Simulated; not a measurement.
# TaNi3: one candidate structure, part 2 of 3

Aim: relax TaNi3 from this start, Li3N type (P6/mmm, No. 191), and see where it ends.

DFT PBE, scalar-relativistic, plane waves, PAW. Earlier steps stand in the parts before.

### 3 Rough relaxation on the coarse mesh

input.yaml

```yaml
crystal:
  lattice:
    - [3.7758979467, 0.0, 0.0]
    - [-1.8879489733, 3.270023544, 0.0]
    - [0.0, 0.0, 3.9850684538]
  atoms:
    - { symbol: Ta, position: [0.0, 0.0, 0.0] }
    - { symbol: Ni, position: [0.0, 0.0, 0.5] }
    - { symbol: Ni, position: [0.3333333333, 0.6666666667, 0.0] }
    - { symbol: Ni, position: [0.6666666667, 0.3333333333, 0.0] }
basis:
  ecutwfc: 420
kpoints:
  mp_grid: { grid: [6, 6, 4] }
hamiltonian:
  xc: pbe
scf:
  occupations: { method: gaussian, width: 0.1 }
  lower_state_search: "off"
output:
  forces: true
  stress: true
  eigenvalues: true
relax:
  adjacent_minimum: "off"
  f_tol: 0.04
  max_steps: 70
  cell: { stress_tol: 0.4 }
```

Started as:

```
dft run input.yaml --threads 1 --pin off --max-ram 2560MiB --backend cpu --events-out ev --progress --plain --runs-dir out
```

What it wrote:

```text
Warning: RAYON_NUM_THREADS=1 ignored (pool sized by the plan → 1); use --threads N
Engine: dft, x86_64-unknown-linux-gnu
Pseudopotentials: kind: paw
Pseudopotential: Ta, paw, valence charge 13, recommended cutoff 420 eV (normal), Ta.paw
Pseudopotential: Ni, paw, valence charge 18, recommended cutoff 420 eV (normal), Ni.paw
Functional definition: PBE
  parameter kappa = 0.804
  parameter beta = 0.06672455060314922
  exchange = pbe_x(kappa = kappa, mu = beta*pi^2/3)
  correlation = pbe_c(beta = beta)
Crystal: 4 atoms, lattice volume = 49.205 Å³
Basis set: ecut = 420 eV, 985 PW (Γ), exchange–correlation on 54×54×54 points (8 copies of the dense FFT grid, shifted against one another)
Bands: 41, of which v1, the nominal top of the filled ones, is band 34 counted from 1 (33 counted from 0)
Symmetry: 24 space group operations
Space group: P6/mmm (ITA 191), of the structure as read, at distance tolerance 3.7e-5 Å
k-points: 21 of 144
Non-local potential: Ta, projectors of the file, l = 0: 3, l = 1: 2, l = 2: 2, l = 3: 1
Non-local potential: Ni, projectors of the file, l = 0: 3, l = 1: 2, l = 2: 3, l = 3: 1
PAW form: soft (Blöchl's): semilocal exchange-correlation on the pseudo side does not see the compensation charge
PAW one-centre angular grid: Ta, 590 points (default); XC on 64 Gauss nodes
PAW one-centre angular grid: Ni, 590 points (default); XC on 64 Gauss nodes
Initial density: superposition of atomic densities (neutral atoms: chi_scale 0, normalization atom), corrected by the library's trained network
Initial wavefunctions: pseudopotential atomic-orbital guess
Functional: x = pbe(κ = 0.804, μ = 0.2195149727645171), c = pbe(β = 0.06672455060314922)
SCF iter   1: F=—  HF=-27441.232067 eV  |F-HF|=—  |Δ(HF+E_count)|=         —  Δρ=2.19e-2  dr2=1.21e-1  ethr=1.77e-3  ⟨swp⟩=6.3  Hψ=3205  notcnv=0  defer=1
preconditioner: auto → LDOS  [metal: Δε(μ)=0.080 eV  Ē_g=7.272 eV  σ=0.100 eV  W_gap=0.43  n_scr=20 (ndim 8)  ℏωp=31.3 eV  f_vac=0.032  D(μ)=2.49/eV (n_scr^D=20)  β→1.0]
SCF iter   2: F=—  HF=-27441.237538 eV  |F-HF|=—  |Δ(HF+E_count)|=   5.47e-3  Δρ=2.60e-2  dr2=1.74e-1  ethr=1.80e-4  ⟨swp⟩=2.0  Hψ=1811  notcnv=0  defer=37
SCF iter   3: F=—  HF=-27441.212917 eV  |F-HF|=—  |Δ(HF+E_count)|=   2.46e-2  Δρ=8.85e-3  dr2=2.69e-2  ethr=1.80e-4  ⟨swp⟩=2.0  Hψ=1498  notcnv=0  defer=37
SCF iter   4: F=—  HF=-27441.210604 eV  |F-HF|=—  |Δ(HF+E_count)|=   2.31e-3  Δρ=3.32e-3  dr2=3.46e-3  ethr=4.02e-5  ⟨swp⟩=1.0  Hψ=954  notcnv=0  defer=28
SCF iter   5: F=—  HF=-27441.210241 eV  |F-HF|=—  |Δ(HF+E_count)|=   3.63e-4  Δρ=1.14e-3  dr2=4.84e-4  ethr=5.17e-6  ⟨swp⟩=2.0  Hψ=1100  notcnv=0  defer=27
SCF iter   6: F=—  HF=-27441.210192 eV  |F-HF|=—  |Δ(HF+E_count)|=   4.85e-5  Δρ=3.07e-4  dr2=2.76e-5  ethr=7.22e-7  ⟨swp⟩=2.0  Hψ=1117  notcnv=0  defer=27
SCF iter   7: F=—  HF=-27441.210051 eV  |F-HF|=—  |Δ(HF+E_count)|=   1.42e-4  Δρ=1.90e-4  dr2=1.51e-5  ethr=4.11e-8  ⟨swp⟩=1.8  Hψ=993  notcnv=0  defer=27
SCF iter   8: F=—  HF=-27441.210049 eV  |F-HF|=—  |Δ(HF+E_count)|=   1.13e-6  Δρ=3.82e-5  dr2=7.94e-7  ethr=2.25e-8  ⟨swp⟩=1.4  Hψ=836  notcnv=0  defer=27
SCF iter   9: F=-27441.210049 eV  HF=-27441.210049 eV  |F-HF|=1.05e-8  |Δ(HF+E_count)|=   9.09e-8  Δρ=7.16e-6  dr2=1.37e-8  ethr=1.49e-10  ⟨swp⟩=8.8  Hψ=4382  notcnv=0
SCF 1 converged in 9 iterations: F = -27441.210049 eV  dr2 = 1.37e-8
relax step   1: F+E_penalty+E_count = -27441.21004928 eV  Δ(F+E_penalty+E_count) = +0.000e0 eV  max|allowed force component| = 4.071e-16 eV/Å  Δτ_max = 0.0000 Å  P = +104.842 GPa  Ω = 49.205 Å³  (9 SCF iters, dr2 threshold 1.00e-7 eV, accepted)
Crystal: 4 atoms, lattice volume = 56.001 Å³
Basis set: ecut = 420 eV, 1105 PW (Γ), exchange–correlation on 54×54×54 points (8 copies of the dense FFT grid, shifted against one another)
Initial density: handed on by an earlier stage of this run
Initial wavefunctions: those handed on with the density
iter 1 solved again at ethr=4.88e-4 eV; its pass at ethr=3.10e-3 eV (dr2=3.27e-1 eV) is discarded
SCF iter   1: F=—  HF=-27444.536361 eV  |F-HF|=—  |Δ(HF+E_count)|=         —  Δρ=1.55e-2  dr2=3.24e-1  ethr=4.88e-4  ⟨swp⟩=1.2  Hψ=4662  notcnv=0
preconditioner: auto → LDOS  [metal: Δε(μ)=0.019 eV  Ē_g=6.363 eV  σ=0.100 eV  W_gap=0.11  n_scr=20 (ndim 8)  ℏωp=29.4 eV  f_vac=0.076  D(μ)=6.40/eV (n_scr^D=84)  β→1.0]
SCF iter   2: F=—  HF=-27444.506224 eV  |F-HF|=—  |Δ(HF+E_count)|=   3.01e-2  Δρ=2.93e-2  dr2=3.21e-1  ethr=4.84e-4  ⟨swp⟩=2.8  Hψ=1531  notcnv=0
SCF iter   3: F=—  HF=-27444.478786 eV  |F-HF|=—  |Δ(HF+E_count)|=   2.74e-2  Δρ=1.29e-2  dr2=6.27e-2  ethr=4.78e-4  ⟨swp⟩=2.0  Hψ=1433  notcnv=0  defer=20
SCF iter   4: F=—  HF=-27444.468607 eV  |F-HF|=—  |Δ(HF+E_count)|=   1.02e-2  Δρ=2.76e-3  dr2=9.18e-3  ethr=9.35e-5  ⟨swp⟩=2.0  Hψ=1317  notcnv=0  defer=21
SCF iter   5: F=—  HF=-27444.467339 eV  |F-HF|=—  |Δ(HF+E_count)|=   1.27e-3  Δρ=3.86e-3  dr2=7.90e-3  ethr=1.37e-5  ⟨swp⟩=2.0  Hψ=1177  notcnv=0  defer=21
SCF iter   6: F=—  HF=-27444.466718 eV  |F-HF|=—  |Δ(HF+E_count)|=   6.22e-4  Δρ=1.52e-3  dr2=1.24e-3  ethr=1.18e-5  ⟨swp⟩=1.0  Hψ=827  notcnv=0  defer=21
SCF iter   7: F=—  HF=-27444.466651 eV  |F-HF|=—  |Δ(HF+E_count)|=   6.72e-5  Δρ=2.56e-4  dr2=2.68e-5  ethr=1.86e-6  ⟨swp⟩=1.4  Hψ=853  notcnv=0  defer=21
SCF iter   8: F=—  HF=-27444.466454 eV  |F-HF|=—  |Δ(HF+E_count)|=   1.97e-4  Δρ=1.88e-4  dr2=1.49e-5  ethr=4.00e-8  ⟨swp⟩=2.0  Hψ=1469  notcnv=0  defer=21
SCF iter   9: F=—  HF=-27444.466453 eV  |F-HF|=—  |Δ(HF+E_count)|=   6.69e-7  Δρ=8.84e-5  dr2=3.58e-6  ethr=2.22e-8  ⟨swp⟩=1.1  Hψ=830  notcnv=0  defer=21
SCF iter  10: F=-27444.466453 eV  HF=-27444.466453 eV  |F-HF|=1.02e-7  |Δ(HF+E_count)|=   2.43e-7  Δρ=1.50e-5  dr2=9.87e-8  ethr=5.97e-10  ⟨swp⟩=8.6  Hψ=4004  notcnv=0
SCF 2 converged in 10 iterations: F = -27444.466453 eV  dr2 = 9.87e-8
relax step   2: F+E_penalty+E_count = -27444.46645304 eV  Δ(F+E_penalty+E_count) = -3.256e0 eV  max|allowed force component| = 2.544e-16 eV/Å  Δτ_max = 0.0000 Å  P = +54.460 GPa  Ω = 56.001 Å³  energy of the carried Pulay correction = -6.003e-3 eV  (10 SCF iters, dr2 threshold 4.00e-7 eV, accepted)
Crystal: 4 atoms, lattice volume = 63.551 Å³
Basis set: ecut = 420 eV, 1203 PW (Γ), exchange–correlation on 54×54×54 points (8 copies of the dense FFT grid, shifted against one another)
iter 1 solved again at ethr=5.79e-4 eV; its pass at ethr=3.10e-3 eV (dr2=3.88e-1 eV) is discarded
SCF iter   1: F=—  HF=-27446.262154 eV  |F-HF|=—  |Δ(HF+E_count)|=         —  Δρ=1.60e-2  dr2=3.83e-1  ethr=5.79e-4  ⟨swp⟩=1.3  Hψ=4641  notcnv=0
preconditioner: auto → LDOS  [metal: Δε(μ)=0.002 eV  Ē_g=5.622 eV  σ=0.100 eV  W_gap=0.01  n_scr=20 (ndim 8)  ℏωp=27.6 eV  f_vac=0.093  D(μ)=8.16/eV (n_scr^D=120)  β→1.0]
SCF iter   2: F=—  HF=-27446.231875 eV  |F-HF|=—  |Δ(HF+E_count)|=   3.03e-2  Δρ=2.82e-2  dr2=3.65e-1  ethr=5.72e-4  ⟨swp⟩=2.3  Hψ=1378  notcnv=0
SCF iter   3: F=—  HF=-27446.203287 eV  |F-HF|=—  |Δ(HF+E_count)|=   2.86e-2  Δρ=1.13e-2  dr2=5.73e-2  ethr=5.44e-4  ⟨swp⟩=2.0  Hψ=1409  notcnv=0  defer=11
SCF iter   4: F=—  HF=-27446.193872 eV  |F-HF|=—  |Δ(HF+E_count)|=   9.42e-3  Δρ=4.86e-3  dr2=2.37e-2  ethr=8.56e-5  ⟨swp⟩=2.0  Hψ=1432  notcnv=0  defer=11
SCF iter   5: F=—  HF=-27446.192718 eV  |F-HF|=—  |Δ(HF+E_count)|=   1.15e-3  Δρ=4.86e-3  dr2=1.58e-2  ethr=3.54e-5  ⟨swp⟩=1.0  Hψ=833  notcnv=0  defer=11
SCF iter   6: F=—  HF=-27446.191658 eV  |F-HF|=—  |Δ(HF+E_count)|=   1.06e-3  Δρ=2.18e-3  dr2=3.32e-3  ethr=2.36e-5  ⟨swp⟩=1.0  Hψ=834  notcnv=0  defer=11
SCF iter   7: F=—  HF=-27446.191522 eV  |F-HF|=—  |Δ(HF+E_count)|=   1.37e-4  Δρ=8.58e-4  dr2=4.03e-4  ethr=4.95e-6  ⟨swp⟩=1.0  Hψ=833  notcnv=0  defer=11
SCF iter   8: F=—  HF=-27446.191509 eV  |F-HF|=—  |Δ(HF+E_count)|=   1.29e-5  Δρ=1.69e-4  dr2=9.35e-6  ethr=6.01e-7  ⟨swp⟩=2.1  Hψ=1097  notcnv=0  defer=11
SCF iter   9: F=—  HF=-27446.191375 eV  |F-HF|=—  |Δ(HF+E_count)|=   1.33e-4  Δρ=4.31e-5  dr2=7.69e-7  ethr=1.40e-8  ⟨swp⟩=2.0  Hψ=1413  notcnv=0  defer=11
SCF iter  10: F=—  HF=-27446.191375 eV  |F-HF|=—  |Δ(HF+E_count)|=   8.36e-8  Δρ=3.94e-5  dr2=8.98e-7  ethr=5.97e-10  ⟨swp⟩=8.4  Hψ=3646  notcnv=0
SCF iter  11: F=-27446.191375 eV  HF=-27446.191375 eV  |F-HF|=6.71e-8  |Δ(HF+E_count)|=   4.03e-8  Δρ=1.14e-5  dr2=7.09e-8  ethr=5.97e-10  ⟨swp⟩=3.0  Hψ=3117  notcnv=0
SCF 3 converged in 11 iterations: F = -27446.191375 eV  dr2 = 7.09e-8
relax step   3: F+E_penalty+E_count = -27446.19137537 eV  Δ(F+E_penalty+E_count) = -1.725e0 eV  max|allowed force component| = 1.665e-16 eV/Å  Δτ_max = 0.0000 Å  P = +21.925 GPa  Ω = 63.551 Å³  energy of the carried Pulay correction = -1.183e-2 eV  (11 SCF iters, dr2 threshold 4.00e-7 eV, accepted)
[... 16 lines left out ...]
relax step   4: F+E_penalty+E_count = -27446.69770403 eV  Δ(F+E_penalty+E_count) = -5.063e-1 eV  max|allowed force component| = 8.095e-17 eV/Å  Δτ_max = 0.0000 Å  P = +1.575 GPa  Ω = 70.858 Å³  energy of the carried Pulay correction = -1.677e-2 eV  (11 SCF iters, dr2 threshold 4.00e-7 eV, accepted)
[... 13 lines left out ...]
relax step   5: F+E_penalty+E_count = -27446.70051533 eV  Δ(F+E_penalty+E_count) = -2.811e-3 eV  max|allowed force component| = 4.973e-17 eV/Å  Δτ_max = 0.0000 Å  P = +0.065 GPa  Ω = 71.491 Å³  energy of the carried Pulay correction = -1.717e-2 eV  (8 SCF iters, dr2 threshold 4.00e-7 eV, accepted)
[... 16 lines left out ...]
relax step   6: F+E_penalty+E_count = -27446.90895911 eV  Δ(F+E_penalty+E_count) = -2.084e-1 eV  max|allowed force component| = 3.701e-17 eV/Å  Δτ_max = 0.0000 Å  P = +5.404 GPa  Ω = 71.491 Å³  stress off target by 6.40e0 GPa  SCF on the basis re-selected at this cell (its energy is not comparable with the rows above)  (11 SCF iters)
[... 16 lines left out ...]
relax step   7: F+E_penalty+E_count = -27446.96306295 eV  Δ(F+E_penalty+E_count) = -5.410e-2 eV  max|allowed force component| = 7.864e-17 eV/Å  Δτ_max = 0.0000 Å  P = +1.884 GPa  Ω = 73.840 Å³  energy of the carried Pulay correction = -9.520e-4 eV  (10 SCF iters, dr2 threshold 4.00e-7 eV, accepted)
[... 13 lines left out ...]
relax step   8: F+E_penalty+E_count = -27446.97320032 eV  Δ(F+E_penalty+E_count) = -1.014e-2 eV  max|allowed force component| = 5.089e-17 eV/Å  Δτ_max = 0.0000 Å  P = +0.128 GPa  Ω = 75.326 Å³  energy of the carried Pulay correction = -1.785e-3 eV  (8 SCF iters, dr2 threshold 4.00e-7 eV, accepted)
iter 1 solved again at ethr=2.76e-7 eV; its pass at ethr=3.10e-3 eV (dr2=1.85e-4 eV) is discarded
SCF iter   1: F=—  HF=-27446.967307 eV  |F-HF|=—  |Δ(HF+E_count)|=         —  Δρ=9.08e-4  dr2=2.16e-5  ethr=2.76e-7  ⟨swp⟩=3.8  Hψ=5358  notcnv=0
preconditioner: auto → LDOS  [metal: Δε(μ)=0.015 eV  Ē_g=4.701 eV  σ=0.100 eV  W_gap=0.08  n_scr=22 (ndim 8)  ℏωp=25.3 eV  f_vac=0.116  D(μ)=9.36/eV (n_scr^D=144)  β→1.0]
SCF iter   2: F=—  HF=-27446.974373 eV  |F-HF|=—  |Δ(HF+E_count)|=   7.07e-3  Δρ=1.04e-4  dr2=1.56e-5  ethr=3.23e-8  ⟨swp⟩=2.3  Hψ=1244  notcnv=0
SCF iter   3: F=—  HF=-27446.974374 eV  |F-HF|=—  |Δ(HF+E_count)|=   1.25e-6  Δρ=7.68e-5  dr2=4.17e-6  ethr=2.33e-8  ⟨swp⟩=1.5  Hψ=882  notcnv=0
SCF iter   4: F=—  HF=-27446.974374 eV  |F-HF|=—  |Δ(HF+E_count)|=   3.57e-7  Δρ=4.59e-5  dr2=1.54e-6  ethr=6.22e-9  ⟨swp⟩=2.0  Hψ=995  notcnv=0
SCF iter   5: F=—  HF=-27446.974374 eV  |F-HF|=—  |Δ(HF+E_count)|=   3.58e-7  Δρ=2.49e-5  dr2=3.46e-7  ethr=2.30e-9  ⟨swp⟩=2.0  Hψ=1189  notcnv=0
SCF iter   6: F=—  HF=-27446.974374 eV  |F-HF|=—  |Δ(HF+E_count)|=   5.79e-8  Δρ=6.60e-6  dr2=2.18e-8  ethr=5.17e-10  ⟨swp⟩=1.0  Hψ=861  notcnv=0
SCF iter   7: F=—  HF=-27446.974374 eV  |F-HF|=—  |Δ(HF+E_count)|=   1.31e-8  Δρ=3.32e-6  dr2=6.44e-9  ethr=3.25e-11  ⟨swp⟩=2.0  Hψ=1182  notcnv=0
SCF iter   8: F=—  HF=-27446.974374 eV  |F-HF|=—  |Δ(HF+E_count)|=  1.38e-10  Δρ=2.71e-6  dr2=5.10e-9  ethr=3.82e-12  ⟨swp⟩=4.3  Hψ=3101  notcnv=0
SCF iter   9: F=-27446.974374 eV  HF=-27446.974374 eV  |F-HF|=5.13e-10  |Δ(HF+E_count)|=  2.04e-10  Δρ=1.10e-6  dr2=6.89e-10  ethr=3.82e-12  ⟨swp⟩=3.0  Hψ=2792  notcnv=0
SCF 9 converged in 9 iterations: F = -27446.974374 eV  dr2 = 6.89e-10
relax step   9: F+E_penalty+E_count = -27446.97437403 eV  Δ(F+E_penalty+E_count) = -1.174e-3 eV  max|allowed force component| = 5.089e-17 eV/Å  Δτ_max = 0.0000 Å  P = +0.080 GPa  Ω = 75.326 Å³  stress off target by 1.32e-1 GPa  SCF on the basis re-selected at this cell (its energy is not comparable with the rows above)  (9 SCF iters)
basis re-selected at this cell: Δ(F+E_penalty+E_count) = -1.174e-3 eV, ΔP = -0.048 GPa vs the last step (what re-selecting the basis moved, of the pressure what is left beyond the Pulay correction that the steps carried, after the strain that the cell walked since its last selection, with what the two solves' SCF thresholds leave and, on support functions, any second-order correction that the steps lacked; it is no measure of the basis error at this ecutwfc). This SCF's stress stands 1.32e-1 GPa from its target on what of the cell is left free (relax.cell.stress_tol is 4.00e-1 GPa) and its largest allowed force component is 5.09e-17 eV/Å (relax.f_tol is 4.00e-2 eV/Å): within both
SCF converged after 9 iterations
Free energy (F): -27446.974374 eV
Harris-Foulkes:  -27446.974374 eV  (|F-HF|=5.13e-10)
Internal energy: -27446.927572 eV  (E = F + TS)
E sigma→0 (E₀):  -27446.950973 eV
Entropy (-TS):   -0.046802 eV (-11.701 meV/atom)
Fermi energy:    10.804203 eV
--- Per-component energies (eV) ---
  E_band       = -1439.685931
  E_kinetic    = 1214.332946
  E_local      = -15120.548293  (includes V_loc(G=0)·N_el)
  E_nonlocal   = 1938.336912
  E_hartree    = 6384.113235
  E_xc         = -466.727208
  E_vxc        = -523.677489  (∫ρ·V_xc dr)
  E_paw        = -13300.687266  (= ΣΔE_a)
  E_vpaw       = -1716.356213  (= ΣTr[D̂ρ^β])
  E_aug_tail   = 0.001624  (compensation charges beyond the density's cutoff)
  E_ewald      = -8095.749521
  E_smearing   = -0.046802  (= −TS)
  E_closure    = -0.000000  (closes the sum)
  Σ components = -27446.974374   (vs F -27446.974374, Δ=0.00e0)
--- Forces (eV/Å), atoms counted from 1 ---
  atom   1  Ta     0.00000000     0.00000000     0.00000000
  atom   2  Ni     0.00000000    -0.00000000     0.00000000
  atom   3  Ni    -0.00000000     0.00000000    -0.00000000
  atom   4  Ni    -0.00000000    -0.00000000     0.00000000
  max |Σ_I F_I| component: 2.78e-17 eV/Å
--- Stress (GPa, compression-positive) ---
        0.132275       0.000000      -0.000000
        0.000000       0.132275      -0.000000
       -0.000000      -0.000000      -0.024542
  P = ⅓ Tr σ = 0.0800 GPa (0.800 kbar)
--- Band table (eV; the first three rows and the last of 21) ---
  k-point 0: bands = ["-92.0609", "-92.0425", "-91.9765", "-56.8630", "-53.1085", "-52.6044", "-52.6044", "-52.5217", "-52.5217", "-52.2630", "-52.2460", "-52.0528", "-52.0528", "-23.6190", "-23.3686", "-23.3686", "3.9550", "6.7516", "8.1636", "8.1636", "8.5655", "8.6924", "8.6924", "8.9814", "8.9814", "9.0932", "9.0932", "9.6171", "9.6171", "10.0068", "10.0068", "10.0688", "10.6022", "10.6022", "11.3867", "11.8981", "13.5509", "13.5509", "16.7812", "16.7812", "17.9031"]
  k-point 1: bands = ["-92.0609", "-92.0425", "-91.9764", "-56.8656", "-53.1046", "-52.6044", "-52.6044", "-52.5217", "-52.5217", "-52.2631", "-52.2460", "-52.0528", "-52.0528", "-23.6361", "-23.3690", "-23.3690", "4.2171", "7.2688", "8.4187", "8.4187", "8.5757", "8.7213", "8.7213", "9.0068", "9.0068", "9.0231", "9.0231", "9.7826", "9.7826", "9.8475", "9.8475", "10.0873", "10.0945", "10.4638", "10.4638", "11.9941", "12.8073", "12.8073", "18.0086", "18.0086", "18.1986"]
  k-point 2: bands = ["-92.0609", "-92.0425", "-91.9763", "-56.8682", "-53.1008", "-52.6044", "-52.6044", "-52.5217", "-52.5217", "-52.2631", "-52.2460", "-52.0528", "-52.0528", "-23.6532", "-23.3694", "-23.3694", "4.5061", "8.0320", "8.7421", "8.7421", "8.7603", "8.7603", "8.9000", "8.9235", "8.9554", "8.9554", "9.2349", "9.2349", "9.4134", "9.4134", "10.1166", "10.1166", "10.1205", "10.1444", "10.1444", "11.2882", "12.2619", "12.2619", "18.5146", "18.7582", "19.6982"]
  k-point 20: bands = ["-92.0517", "-92.0517", "-91.9763", "-56.8718", "-53.1008", "-52.6088", "-52.5633", "-52.5633", "-52.5112", "-52.2545", "-52.2545", "-52.0529", "-52.0529", "-23.6526", "-23.3780", "-23.3780", "6.9463", "6.9463", "7.3096", "8.2820", "8.2820", "8.3525", "8.8368", "8.8368", "9.0056", "9.4801", "9.8485", "9.8485", "9.9798", "9.9798", "10.1583", "10.2350", "10.9484", "10.9484", "10.9991", "11.4067", "11.4067", "11.6831", "13.8921", "13.8921", "15.9386"]
--- Relaxed structure (7 steps of the walk, 7 accepted, 2 SCFs on fresh bases) ---
  F+E_penalty+E_count = -27446.97437403 eV   max|allowed force component| = 5.089e-17 eV/Å   (the final SCF, on the basis selected at the relaxed cell)
  cell:  # Å, volume = 75.3262 Å³
    - [4.29304519540243, -3.282100068092717e-11, -2.2443358623550496e-17]
    - [-2.146522597672791, 3.7178861988296434, 1.1221679311626651e-17]
    - [-2.3686636055768546e-17, -1.9548378697284733e-33, 4.719374701528869]
  atoms:
    - { symbol: Ta, position: [4.6798858170544416e-35, 8.987853765261989e-35, -1.1591269220898192e-68] }
    - { symbol: Ni, position: [0.0, -5.000068817816769e-35, 0.5000000000000001] }
    - { symbol: Ni, position: [0.33333333333333337, 0.6666666666666667, -3.815319562980619e-35] }
    - { symbol: Ni, position: [0.6666666666666667, 0.3333333333333333, 0.0] }
```

Wall time 51 s (1 thread of Intel Xeon Platinum 8259CL at 2.50GHz (Skylake/Cascade Lake), shared host); peak memory 0.44 GiB.

Step by step:

| step | energy from step 1 (eV/cell) | largest force component (eV/Å) | pressure (GPa) | volume (Å³) |
| --- | --- | --- | --- | --- |
| 1 | 0.0000 | 0.0000 | 104.84 | 49.20 |
| 2 | -3.2564 | 0.0000 | 54.46 | 56.00 |
| 3 | -4.9813 | 0.0000 | 21.92 | 63.55 |
| 4 | -5.4877 | 0.0000 | 1.57 | 70.86 |
| 5 | -5.4905 | 0.0000 | 0.07 | 71.49 |
| 6 | -5.6989 | 0.0000 | 5.40 | 71.49 |
| 7 | -5.7530 | 0.0000 | 1.88 | 73.84 |
| 8 | -5.7632 | 0.0000 | 0.13 | 75.33 |
| 9 | -5.7643 | 0.0000 | 0.08 | 75.33 |

Step 1 is the start. Steps 6, 9 each repeat the geometry before them on a plane-wave basis chosen anew, so the energy can jump there without any move.

|  | before | after | change |
| --- | --- | --- | --- |
| a (Å) | 3.776 | 4.293 | +13.7 % |
| b (Å) | 3.776 | 4.293 | +13.7 % |
| c (Å) | 3.985 | 4.719 | +18.4 % |
| volume (Å³/atom) | 12.30 | 18.83 | +53.1 % |
| shortest distance (Å) | 1.993 | 2.360 | +18.4 % |
| space group (0.01 Å) | P6/mmm | P6/mmm | same |

The run keeps the 24 symmetry operations of the start, so it could not have lowered the symmetry.

(Continued in part 3 of 3.)
